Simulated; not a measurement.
# C4N: the cost of one run

Computed with an electronic-structure code (DFT PBE+D3(BJ), scalar-relativistic, plane waves, PAW, unless a step's input says otherwise).

4 further runs of the same task are left out: 1 that didn't finish, 3 set aside as unsound or not needed. Runs told in other sessions of the task aren't counted.

## 1. The system as given

The structure is hexagonal, space group P6/mmm (No. 191). Conventional cell: a = 2.466 Å, b = 2.466 Å, c = 28.000 Å, α = 90.00°, β = 90.00°, γ = 120.00°. C (site symmetry -6m2) has 3 C at 1.42 Å in its first shell of neighbours.

Coordinates:

```cif
data_structure
_symmetry_space_group_name_H-M 'P 1'
_symmetry_Int_Tables_number 1
_cell_length_a 2.4657
_cell_length_b 2.4657
_cell_length_c 28.0000
_cell_angle_alpha 90.000
_cell_angle_beta 90.000
_cell_angle_gamma 120.000
_cell_volume 147.42
loop_
_atom_site_label
_atom_site_type_symbol
_atom_site_fract_x
_atom_site_fract_y
_atom_site_fract_z
_atom_site_occupancy
C1 C 0.33333 0.66667 0.50000 1
C2 C 0.66667 0.33333 0.50000 1
```

This sheet was relaxed beforehand with the same method; its gap on the mesh is none (metal).

## 2. Setting up the map

Atoms count from 1 in the order of the input.

N2 is moved over the surface cell at a fixed height above a rigid substrate; the origin of the map has the adsorbate above C1; the height is held at 3.20 Å.

The axes are (1) position of N9 along the first surface vector, from above C1: 6 values from 0.000 to 0.833, periodic; (2) position of N9 along the second surface vector, from above C1: 6 values from 0.000 to 0.833, periodic.

Nothing else is relaxed. Points are written as (first, second).

The two vectors of the plane (Å): (2.466, 0.000, 0.000); (-1.233, 2.135, 0.000).

## 3. Point (0/6, 0/6) of the map's two axes

The cell repeats along c, and a dipole correction in the vacuum removes the field between the copies.

File input.yaml:

```yaml
crystal:
  lattice:
    - [4.9314011406, -1.0e-10, 0.0]
    - [-2.4657005702, 4.270718664, 0.0]
    - [0.0, 0.0, 18.3]
  atoms:
    - { symbol: C, position: [0.1666666667, 0.3333333333, 0.218579235] }
    - { symbol: C, position: [0.1666666667, 0.8333333333, 0.218579235] }
    - { symbol: C, position: [0.6666666667, 0.3333333333, 0.218579235] }
    - { symbol: C, position: [0.6666666667, 0.8333333333, 0.218579235] }
    - { symbol: C, position: [0.3333333333, 0.1666666667, 0.218579235] }
    - { symbol: C, position: [0.3333333333, 0.6666666667, 0.218579235] }
    - { symbol: C, position: [0.8333333333, 0.1666666667, 0.218579235] }
    - { symbol: C, position: [0.8333333333, 0.6666666667, 0.218579235] }
    - { symbol: "N", position: [0.1666666667, 0.3333333333, 0.393442623] }
    - { symbol: "N", position: [0.1666666667, 0.3333333333, 0.4535519126] }
basis:
  ecutwfc: 420
kpoints:
  mp_grid: { grid: [6, 6, 1] }
hamiltonian:
  xc: pbe
  pseudopotentials: { kind: paw, paw: { folder: soft_1 } }
  dispersion: d3bj
scf:
  occupations: { method: gaussian, width: 0.1 }
output:
  forces: true
  eigenvalues: true
efield:
  axis: 3
  dipole_correction: true
  ramp_width: 0.04
```

The run is started by

```bash
dft run input.yaml --threads 1 --pin off --max-ram 3072MiB --backend cpu --events-out ev --progress --plain --runs-dir out
```

What time and memory should one allow on 1 thread of AMD EPYC, shared host?

About 16 s, with a peak of 0.51 GiB.
